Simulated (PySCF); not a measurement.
# TcCl6−: ligand-field states

What do calculations give for the ligand-field states of TcCl6−?

Computed with PySCF 2.14.0 and routines of our own; the level stands in each step. Atoms count from 0.

## 1. The system as given

7 atoms, charge -1, states of the metal's open shell are computed; geometry from: model geometry, bond lengths from ionic radii.

## 2. Ligand-field states: state-averaged CASSCF

What the job is given:

```
{"job": {"kind": "lf", "basis": {"metal": "x2c-TZVPall", "ligand": "x2c-SVPall"}, "nevpt": true}, "charge": -1, "metal": "Tc", "open_shell": "d2"}
Tc     0.000000     0.000000     0.000000
Cl     0.000000     0.000000     2.310000
Cl     0.000000     0.000000    -2.310000
Cl     2.310000     0.000000     0.000000
Cl    -2.310000     0.000000     0.000000
Cl     0.000000     2.310000     0.000000
Cl    -0.000000    -2.310000     0.000000
```

Level: state-averaged CASSCF of the metal d shell, SC-NEVPT2 on the averaged canonical orbitals, state-interaction spin-orbit coupling.

Run with:

```bash
OMP_NUM_THREADS=1 python lf_run.py task.json out
```

One launch serves the whole session: the jobs run in the order shown.

Log:

```text
basis functions 171, electrons 146, active (2e, 5o)
stage 1: DIIS on the effective Fock matrix, level shift 0.30
cycle   1  E = -7044.8879425249  dE = -7.045e+03  max|g| = 1.388e+00
cycle   2  E = -7045.3580844477  dE = -4.701e-01  max|g| = 1.046e+00
cycle   3  E = -7047.5313201893  dE = -2.173e+00  max|g| = 3.482e-01
cycle   4  E = -7047.5329819304  dE = -1.662e-03  max|g| = 3.495e-01
cycle   5  E = -7047.5857034541  dE = -5.272e-02  max|g| = 2.317e-01
cycle   6  E = -7047.6221802589  dE = -3.648e-02  max|g| = 4.281e-02
cycle   7  E = -7047.6250960123  dE = -2.916e-03  max|g| = 1.515e-02
cycle   8  E = -7047.6257555373  dE = -6.595e-04  max|g| = 7.700e-03
cycle   9  E = -7047.6258879682  dE = -1.324e-04  max|g| = 1.081e-02
cycle  10  E = -7047.6259818678  dE = -9.390e-05  max|g| = 6.396e-03
cycle  11  E = -7047.6259991828  dE = -1.732e-05  max|g| = 5.985e-03
...
cycle  35  E = -7047.6260357964  dE = -2.526e-08  max|g| = 3.433e-04
cycle  36  E = -7047.6260358151  dE = -1.869e-08  max|g| = 3.081e-04
cycle  37  E = -7047.6260358281  dE = -1.301e-08  max|g| = 2.806e-04
cycle  38  E = -7047.6260358406  dE = -1.255e-08  max|g| = 2.515e-04
cycle  39  E = -7047.6260358502  dE = -9.548e-09  max|g| = 2.261e-04
cycle  40  E = -7047.6260358579  dE = -7.674e-09  max|g| = 2.004e-04
stage 2: quasi-Newton rotations from the point of smallest gradient
cycle  43  E = -7047.6260358854  dE = -2.751e-08  max|g| = 6.062e-05
cycle  44  E = -7047.6260358908  dE = -5.461e-09  max|g| = 1.778e-05
cycle  45  E = -7047.6260358919  dE = -1.095e-09  max|g| = 1.401e-05
cycle  46  E = -7047.6260358921  dE = -1.955e-10  max|g| = 2.619e-06
converged average energy = -7047.6260358921

 mult deg   label        CASSCF/cm-1   NEVPT2/cm-1
   3   3   3T1g                0.0           0.0
   1   3   1T2g             8431.5        7315.1
   1   2   1Eg              9005.6        7485.9
   1   1   1A1g            20591.6       16776.8
   3   3   3T2g            28187.7       30822.5
   3   3   3T1g            35238.2       34851.3
   1   3   1T2g            35729.7       36432.7
   1   3   1T1g            38842.9       38365.1
   3   1   3A2g            58224.0       60298.0
   1   2   1Eg             66998.3       65676.6
   1   1   1A1g            76560.5       70978.9

spin-orbit levels / cm-1
      0.00  x2  3T1g 0.99
     21.48  x3  3T1g 0.99
   1063.43  x3  3T1g 1.00
   1482.59  x1  3T1g 0.99
   7916.74  x3  1T2g 0.99
   8110.66  x2  1Eg 0.99
  17407.80  x1  1A1g 0.99
  30983.93  x1  3T2g 1.00
  31180.40  x3  3T2g 0.99
  31575.93  x2  3T2g 0.98
  31582.28  x3  3T2g 0.99
  34908.52  x1  3T1g 1.00
  35179.71  x3  3T1g 0.99
  35527.63  x3  3T1g 0.86 1T2g 0.13
  35811.10  x2  3T1g 0.98
  37264.63  x3  1T2g 0.86 3T1g 0.13
  39029.17  x3  1T1g 0.99
  60947.43  x3  3A2g 1.00
  66315.81  x2  1Eg 1.00
  71623.83  x1  1A1g 1.00
```

It took 34 s on 1 thread of Arm Neoverse V2, shared host; peak memory 0.49 GiB.

Warnings kept with the result: an active orbital is not mainly the metal shell.

An active orbital is only 61 % metal, under the run's own bar for a metal shell, so levels, ζ, ground spin and magnetism of this run may not be those of the metal's shell and are not read here.

## 3. Ligand-field states: state-averaged CASSCF (axial bond length × 0.9)

What the job is given:

```
{"job": {"kind": "lf", "basis": {"metal": "x2c-TZVPall", "ligand": "x2c-SVPall"}, "nevpt": true, "reuse": true}, "charge": -1, "metal": "Tc", "open_shell": "d2"}
Tc     0.000000     0.000000     0.000000
Cl     0.000000     0.000000     2.079000
Cl     0.000000     0.000000    -2.079000
Cl     2.310000     0.000000     0.000000
Cl    -2.310000     0.000000     0.000000
Cl     0.000000     2.310000     0.000000
Cl    -0.000000    -2.310000     0.000000
```

Level: state-averaged CASSCF of the metal d shell, SC-NEVPT2 on the averaged canonical orbitals, state-interaction spin-orbit coupling.

Log:

```text
basis functions 171, electrons 146, active (2e, 5o)
start from the orbitals of the previous structure
stage 1: DIIS on the effective Fock matrix, level shift 0.30
cycle   1  E = -7043.2950142450  dE = -7.043e+03  max|g| = 6.296e+00
cycle   2  E = -7046.5118744151  dE = -3.217e+00  max|g| = 5.963e-01
cycle   3  E = -7047.1182164837  dE = -6.063e-01  max|g| = 7.231e-01
cycle   4  E = -7046.7685944693  dE =  3.496e-01  max|g| = 1.937e-01
cycle   5  E = -7046.8284383644  dE = -5.984e-02  max|g| = 8.637e-02
cycle   6  E = -7046.8431491956  dE = -1.471e-02  max|g| = 5.114e-02
cycle   7  E = -7046.8530749347  dE = -9.926e-03  max|g| = 4.800e-02
cycle   8  E = -7046.8625687232  dE = -9.494e-03  max|g| = 5.701e-02
cycle   9  E = -7046.8723739507  dE = -9.805e-03  max|g| = 6.114e-02
cycle  10  E = -7046.8786233543  dE = -6.249e-03  max|g| = 1.330e-01
cycle  11  E = -7046.8909549715  dE = -1.233e-02  max|g| = 1.129e-01
cycle  12  E = -7046.9145070481  dE = -2.355e-02  max|g| = 2.338e-01
cycle  13  E = -7047.0362969860  dE = -1.218e-01  max|g| = 4.567e-01
cycle  14  E = -7047.3605784699  dE = -3.243e-01  max|g| = 4.263e-01
cycle  15  E = -7047.4749429820  dE = -1.144e-01  max|g| = 2.398e-01
stage 2: quasi-Newton rotations from the point of smallest gradient
cycle  17  E = -7046.8688959590  dE = -1.582e-02  max|g| = 1.005e-01
cycle  18  E = -7046.9181339224  dE = -4.924e-02  max|g| = 3.136e-01
cycle  19  E = -7046.9549622837  dE = -3.683e-02  max|g| = 4.347e-01
cycle  21  E = -7047.2334973198  dE = -2.785e-01  max|g| = 5.232e-01
cycle  22  E = -7047.4450183382  dE = -2.115e-01  max|g| = 3.642e-01
cycle  24  E = -7047.5543811434  dE = -1.094e-01  max|g| = 7.476e-02
cycle  25  E = -7047.5671696318  dE = -1.279e-02  max|g| = 2.097e-02
cycle  27  E = -7047.5675500958  dE = -3.805e-04  max|g| = 1.194e-02
cycle  28  E = -7047.5677597510  dE = -2.097e-04  max|g| = 2.891e-03
cycle  29  E = -7047.5677708650  dE = -1.111e-05  max|g| = 1.294e-03
cycle  30  E = -7047.5677735159  dE = -2.651e-06  max|g| = 5.842e-04
cycle  31  E = -7047.5677737076  dE = -1.917e-07  max|g| = 1.671e-04
cycle  32  E = -7047.5677737385  dE = -3.089e-08  max|g| = 6.949e-05
cycle  33  E = -7047.5677737402  dE = -1.643e-09  max|g| = 2.192e-05
cycle  34  E = -7047.5677737403  dE = -1.710e-10  max|g| = 7.763e-06
converged average energy = -7047.5677737403

 mult deg   label        CASSCF/cm-1   NEVPT2/cm-1
   3   2   3Eg                 0.0           0.0
   3   1   3A2g             2929.1        3390.6
   1   1   1A1g             8415.5        5789.0
   1   2   1Eg              7892.6        6859.4
   1   1   1B2g            10832.1        9932.7
   1   1   1B1g            10999.4       10019.5
   1   1   1A1g            20945.3       17149.1
   3   2   3Eg             29203.5       31618.6
   3   1   3A2g            33228.9       32496.5
   1   1   1A2g            36830.4       36046.2
   1   2   1Eg             35795.9       36600.4
   3   1   3B2g            35952.7       37114.8
   3   2   3Eg             44076.9       42743.3
   1   1   1B2g            43745.4       42913.7
   1   2   1Eg             47991.1       46333.7
   1   1   1A1g            68030.9       67028.2
   3   1   3B1g            65534.3       67250.7
   1   1   1B1g            75013.2       73273.3
   1   1   1A1g            89013.5       83266.4

spin-orbit levels / cm-1
      0.00  x1  3Eg 1.00
     12.40  x1  3Eg 1.00
    454.76  x2  3Eg 0.97
    821.97  x1  3Eg 0.94 3A2g 0.05
   1057.21  x1  3Eg 1.00
   3964.30  x1  3A2g 0.92 3Eg 0.05
   3969.95  x2  3A2g 0.97
   6460.69  x1  1A1g 0.96 3A2g 0.03
   7470.95  x2  1Eg 0.98
  10509.54  x1  1B2g 1.00
  10610.92  x1  1B1g 1.00
  17774.26  x1  1A1g 0.99
  31835.17  x1  3Eg 1.00
  31840.35  x1  3Eg 1.00
  32057.62  x2  3Eg 0.89 3A2g 0.11
  32249.90  x1  3Eg 0.71 3A2g 0.28
  32498.81  x1  3Eg 0.98
  33152.70  x2  3A2g 0.88 3Eg 0.10
  33420.41  x1  3A2g 0.71 3Eg 0.29
  36709.36  x1  1A2g 0.98
  37261.85  x2  1Eg 0.98
  37656.17  x1  3B2g 0.99
  37659.68  x2  3B2g 0.99
  42899.39  x1  3Eg 1.00
  42906.00  x1  3Eg 1.00
  43004.28  x1  1B2g 0.61 3Eg 0.39
  43303.96  x2  3Eg 0.98
  43805.66  x1  3Eg 0.99
  44244.27  x1  3Eg 0.61 1B2g 0.39
  46986.35  x2  1Eg 0.98
```

Run time: 24 s. Hardware: 1 thread of Arm Neoverse V2, shared host; peak memory 0.5 GiB.

Warnings kept with the result: an active orbital is not mainly the metal shell.

An active orbital is only 59 % metal, under the run's own bar for a metal shell, so levels, ζ, ground spin and magnetism of this run may not be those of the metal's shell and are not read here.

## 4. Ligand-field states: state-averaged CASSCF (axial bond length × 0.95)

Settings changed since step 3:

```diff
@@ -2,4 +2,4 @@
 Tc     0.000000     0.000000     0.000000
-Cl     0.000000     0.000000     2.079000
-Cl     0.000000     0.000000    -2.079000
+Cl     0.000000     0.000000     2.194500
+Cl     0.000000     0.000000    -2.194500
 Cl     2.310000     0.000000     0.000000
```

Level: state-averaged CASSCF of the metal d shell, SC-NEVPT2 on the averaged canonical orbitals, state-interaction spin-orbit coupling.

Log:

```text
basis functions 171, electrons 146, active (2e, 5o)
start from the orbitals of the previous structure
stage 1: DIIS on the effective Fock matrix, level shift 0.30
cycle   1  E = -7045.8979264034  dE = -7.046e+03  max|g| = 5.093e+00
cycle   2  E = -7047.5489431421  dE = -1.651e+00  max|g| = 4.175e-01
cycle   3  E = -7047.6009731479  dE = -5.203e-02  max|g| = 6.704e-02
cycle   4  E = -7047.5999562095  dE =  1.017e-03  max|g| = 1.086e-01
cycle   5  E = -7047.6062011179  dE = -6.245e-03  max|g| = 4.983e-02
cycle   6  E = -7047.6078982043  dE = -1.697e-03  max|g| = 7.971e-03
cycle   7  E = -7047.6079355036  dE = -3.730e-05  max|g| = 1.209e-02
cycle   8  E = -7047.6080346077  dE = -9.910e-05  max|g| = 6.126e-03
cycle   9  E = -7047.6080632969  dE = -2.869e-05  max|g| = 2.621e-03
cycle  10  E = -7047.6080718354  dE = -8.538e-06  max|g| = 1.449e-03
cycle  11  E = -7047.6080731357  dE = -1.300e-06  max|g| = 1.287e-03
cycle  12  E = -7047.6080738162  dE = -6.805e-07  max|g| = 1.035e-03
cycle  13  E = -7047.6080745788  dE = -7.627e-07  max|g| = 1.044e-03
cycle  14  E = -7047.6080740010  dE =  5.778e-07  max|g| = 1.234e-03
cycle  15  E = -7047.6080724899  dE =  1.511e-06  max|g| = 1.508e-03
cycle  16  E = -7047.6080699859  dE =  2.504e-06  max|g| = 1.940e-03
cycle  17  E = -7047.6080648238  dE =  5.162e-06  max|g| = 2.360e-03
cycle  18  E = -7047.6080554574  dE =  9.366e-06  max|g| = 3.402e-03
cycle  19  E = -7047.6080361644  dE =  1.929e-05  max|g| = 4.822e-03
cycle  20  E = -7047.6079995240  dE =  3.664e-05  max|g| = 6.675e-03
cycle  21  E = -7047.6079288793  dE =  7.064e-05  max|g| = 9.233e-03
cycle  22  E = -7047.6077929635  dE =  1.359e-04  max|g| = 1.281e-02
cycle  23  E = -7047.6075299856  dE =  2.630e-04  max|g| = 1.774e-02
cycle  24  E = -7047.6070208995  dE =  5.091e-04  max|g| = 2.476e-02
cycle  25  E = -7047.6060343721  dE =  9.865e-04  max|g| = 2.500e-02
stage 2: quasi-Newton rotations from the point of smallest gradient
cycle  27  E = -7047.6080758214  dE = -2.005e-06  max|g| = 6.652e-04
cycle  28  E = -7047.6080763823  dE = -5.609e-07  max|g| = 7.781e-04
cycle  29  E = -7047.6080767699  dE = -3.876e-07  max|g| = 1.494e-04
cycle  30  E = -7047.6080768137  dE = -4.389e-08  max|g| = 4.193e-05
cycle  31  E = -7047.6080768171  dE = -3.312e-09  max|g| = 1.280e-05
cycle  32  E = -7047.6080768175  dE = -4.138e-10  max|g| = 1.637e-06
converged average energy = -7047.6080768175

 mult deg   label        CASSCF/cm-1   NEVPT2/cm-1
   3   2   3Eg                 0.0           0.0
   3   1   3A2g             1112.4        1341.8
   1   1   1A1g             8813.7        6938.7
   1   2   1Eg              8214.7        7142.7
   1   1   1B2g             9338.4        8349.0
   1   1   1B1g             9679.6        8467.6
   1   1   1A1g            20629.2       16816.6
   3   2   3Eg             28963.9       31435.8
   3   1   3A2g            34521.2       34015.9
   3   1   3B2g            32031.9       34081.9
   1   2   1Eg             36036.3       36706.0
   1   1   1A2g            38125.9       37540.3
   3   2   3Eg             39176.9       38461.8
   1   1   1B2g            39730.1       39830.6
   1   2   1Eg             43011.3       42120.7
   3   1   3B1g            61876.1       63892.4
   1   1   1A1g            68674.0       67364.0
   1   1   1B1g            71013.7       69605.1
   1   1   1A1g            81732.0       76437.2

spin-orbit levels / cm-1
      0.00  x1  3Eg 0.99
     16.77  x1  3Eg 0.99
    364.47  x2  3Eg 0.89 3A2g 0.10
    602.61  x1  3Eg 0.75 3A2g 0.24
   1063.69  x1  3Eg 1.00
   2046.01  x2  3A2g 0.89 3Eg 0.10
   2201.39  x1  3A2g 0.75 3Eg 0.24
   7571.20  x1  1A1g 0.99
   7745.95  x2  1Eg 0.99
   8940.77  x1  1B2g 0.99
   9078.21  x1  1B1g 0.99
  17446.95  x1  1A1g 0.99
  31683.20  x1  3Eg 0.99
  31697.30  x1  3Eg 1.00
  31958.65  x2  3Eg 0.98
  32256.38  x1  3Eg 0.95 3A2g 0.05
  32307.44  x1  3Eg 0.99
  34563.53  x2  3A2g 0.82 3B2g 0.14
  34635.54  x1  3B2g 0.98
  34648.74  x2  3B2g 0.85 3A2g 0.13
  34710.73  x1  3A2g 0.95 3Eg 0.05
  37352.65  x2  1Eg 0.94
  38143.19  x1  1A2g 0.91 3Eg 0.09
  38694.95  x1  3Eg 0.99
  38718.09  x1  3Eg 0.91 1A2g 0.08
  39093.76  x2  3Eg 0.96
  39162.85  x1  3Eg 0.81 1B2g 0.19
  39514.01  x1  3Eg 0.99
  40713.95  x1  1B2g 0.81 3Eg 0.19
  42782.51  x2  1Eg 0.99
```

Wall time 23 s (1 thread of Arm Neoverse V2, shared host); peak memory 0.5 GiB.

Warnings kept with the result: an active orbital is not mainly the metal shell.

An active orbital is only 61 % metal, under the run's own bar for a metal shell, so levels, ζ, ground spin and magnetism of this run may not be those of the metal's shell and are not read here.

## 5. Ligand-field states: state-averaged CASSCF (axial bond length × 1.05)

Settings changed since step 4:

```diff
@@ -2,4 +2,4 @@
 Tc     0.000000     0.000000     0.000000
-Cl     0.000000     0.000000     2.194500
-Cl     0.000000     0.000000    -2.194500
+Cl     0.000000     0.000000     2.425500
+Cl     0.000000     0.000000    -2.425500
 Cl     2.310000     0.000000     0.000000
```

Method: state-averaged CASSCF of the metal d shell, SC-NEVPT2 on the averaged canonical orbitals, state-interaction spin-orbit coupling.

Log:

```text
basis functions 171, electrons 146, active (2e, 5o)
start from the orbitals of the previous structure
stage 1: DIIS on the effective Fock matrix, level shift 0.30
cycle   1  E = -7045.0966400438  dE = -7.045e+03  max|g| = 5.827e+00
cycle   2  E = -7047.5207344741  dE = -2.424e+00  max|g| = 4.377e-01
cycle   3  E = -7047.6150229890  dE = -9.429e-02  max|g| = 1.109e-01
cycle   4  E = -7047.6211763039  dE = -6.153e-03  max|g| = 1.023e-01
cycle   5  E = -7047.6276986511  dE = -6.522e-03  max|g| = 2.538e-02
cycle   6  E = -7047.6294073324  dE = -1.709e-03  max|g| = 1.433e-02
cycle   7  E = -7047.6295419539  dE = -1.346e-04  max|g| = 9.282e-03
cycle   8  E = -7047.6296960355  dE = -1.541e-04  max|g| = 6.902e-03
cycle   9  E = -7047.6297662124  dE = -7.018e-05  max|g| = 1.934e-03
cycle  10  E = -7047.6297749031  dE = -8.691e-06  max|g| = 1.450e-03
cycle  11  E = -7047.6297786946  dE = -3.792e-06  max|g| = 8.766e-04
cycle  12  E = -7047.6297796145  dE = -9.198e-07  max|g| = 5.234e-04
cycle  13  E = -7047.6297798013  dE = -1.869e-07  max|g| = 6.109e-04
cycle  14  E = -7047.6297797524  dE =  4.896e-08  max|g| = 6.761e-04
cycle  15  E = -7047.6297797760  dE = -2.357e-08  max|g| = 5.014e-04
cycle  16  E = -7047.6297796353  dE =  1.406e-07  max|g| = 7.284e-04
cycle  17  E = -7047.6297792950  dE =  3.404e-07  max|g| = 8.400e-04
cycle  18  E = -7047.6297786816  dE =  6.134e-07  max|g| = 8.697e-04
cycle  19  E = -7047.6297773939  dE =  1.288e-06  max|g| = 1.114e-03
cycle  20  E = -7047.6297746044  dE =  2.789e-06  max|g| = 1.511e-03
cycle  21  E = -7047.6297687746  dE =  5.830e-06  max|g| = 2.325e-03
cycle  22  E = -7047.6297556357  dE =  1.314e-05  max|g| = 3.518e-03
cycle  23  E = -7047.6297251630  dE =  3.047e-05  max|g| = 5.060e-03
cycle  24  E = -7047.6296547656  dE =  7.040e-05  max|g| = 7.431e-03
cycle  25  E = -7047.6294868893  dE =  1.679e-04  max|g| = 1.122e-02
cycle  26  E = -7047.6290817442  dE =  4.051e-04  max|g| = 1.646e-02
stage 2: quasi-Newton rotations from the point of smallest gradient
cycle  28  E = -7047.6297803841  dE = -6.081e-07  max|g| = 3.928e-04
cycle  29  E = -7047.6297805438  dE = -1.597e-07  max|g| = 3.625e-04
cycle  30  E = -7047.6297806875  dE = -1.437e-07  max|g| = 1.102e-04
cycle  31  E = -7047.6297807015  dE = -1.403e-08  max|g| = 2.757e-05
cycle  32  E = -7047.6297807034  dE = -1.912e-09  max|g| = 9.755e-06
converged average energy = -7047.6297807034

 mult deg   label        CASSCF/cm-1   NEVPT2/cm-1
   3   1   3A2g                0.0           0.0
   3   2   3Eg               630.5         794.8
   1   1   1B2g             8538.5        7508.0
   1   1   1B1g             9374.0        7737.0
   1   2   1Eg              9203.1        8221.5
   1   1   1A1g             9748.0        8543.8
   1   1   1A1g            21269.6       17618.0
   3   1   3B2g            25277.5       28466.6
   3   2   3Eg             27101.6       29937.1
   3   2   3Eg             33423.4       33660.9
   1   1   1B2g            32636.2       33895.4
   1   2   1Eg             33978.0       34800.3
   3   1   3A2g            36187.5       36029.7
   1   2   1Eg             37814.7       37969.7
   1   1   1A2g            39792.0       39546.2
   3   1   3B1g            55451.0       57632.2
   1   1   1A1g            63305.5       61718.6
   1   1   1B1g            63865.2       62663.9
   1   1   1A1g            75023.1       69655.6

spin-orbit levels / cm-1
      0.00  x1  3A2g 0.83 3Eg 0.17
     97.32  x2  3A2g 0.79 3Eg 0.20
    611.91  x1  3Eg 0.99
    638.04  x1  3Eg 0.99
   1423.22  x2  3Eg 0.80 3A2g 0.20
   1670.42  x1  3Eg 1.00
   1916.25  x1  3Eg 0.83 3A2g 0.17
   7930.61  x1  1B2g 0.99
   8188.09  x1  1B1g 0.99
   8637.77  x2  1Eg 0.99
   8982.38  x1  1A1g 0.99
  18063.90  x1  1A1g 0.99
  28766.76  x1  3B2g 0.93 3Eg 0.07
  28809.24  x2  3B2g 0.96 3Eg 0.03
  30293.62  x1  3Eg 0.99
  30303.05  x1  3Eg 0.98
  30305.40  x1  3Eg 0.98
  30380.55  x2  3Eg 0.96 3B2g 0.03
  30432.24  x1  3Eg 0.92 3B2g 0.06
  33739.49  x1  3Eg 0.59 1B2g 0.41
  33931.23  x2  3Eg 0.91 1Eg 0.08
  33969.86  x1  3Eg 0.94 3A2g 0.05
  34045.55  x1  3Eg 0.98
  34202.48  x1  3Eg 0.98
  34777.43  x1  1B2g 0.58 3Eg 0.40
  35299.94  x2  1Eg 0.87 3A2g 0.06 3Eg 0.06
  36478.00  x2  3A2g 0.88 1Eg 0.05 1Eg 0.04
  36589.88  x1  3A2g 0.95 3Eg 0.04
  38509.84  x2  1Eg 0.95 3A2g 0.04
  40021.90  x1  1A2g 0.99
```

Wall time 23 s (1 thread of Arm Neoverse V2, shared host); peak memory 0.5 GiB.

Warnings kept with the result: an active orbital is not mainly the metal shell.

An active orbital is only 61 % metal, under the run's own bar for a metal shell, so levels, ζ, ground spin and magnetism of this run may not be those of the metal's shell and are not read here.

[end of part 1 of 2]
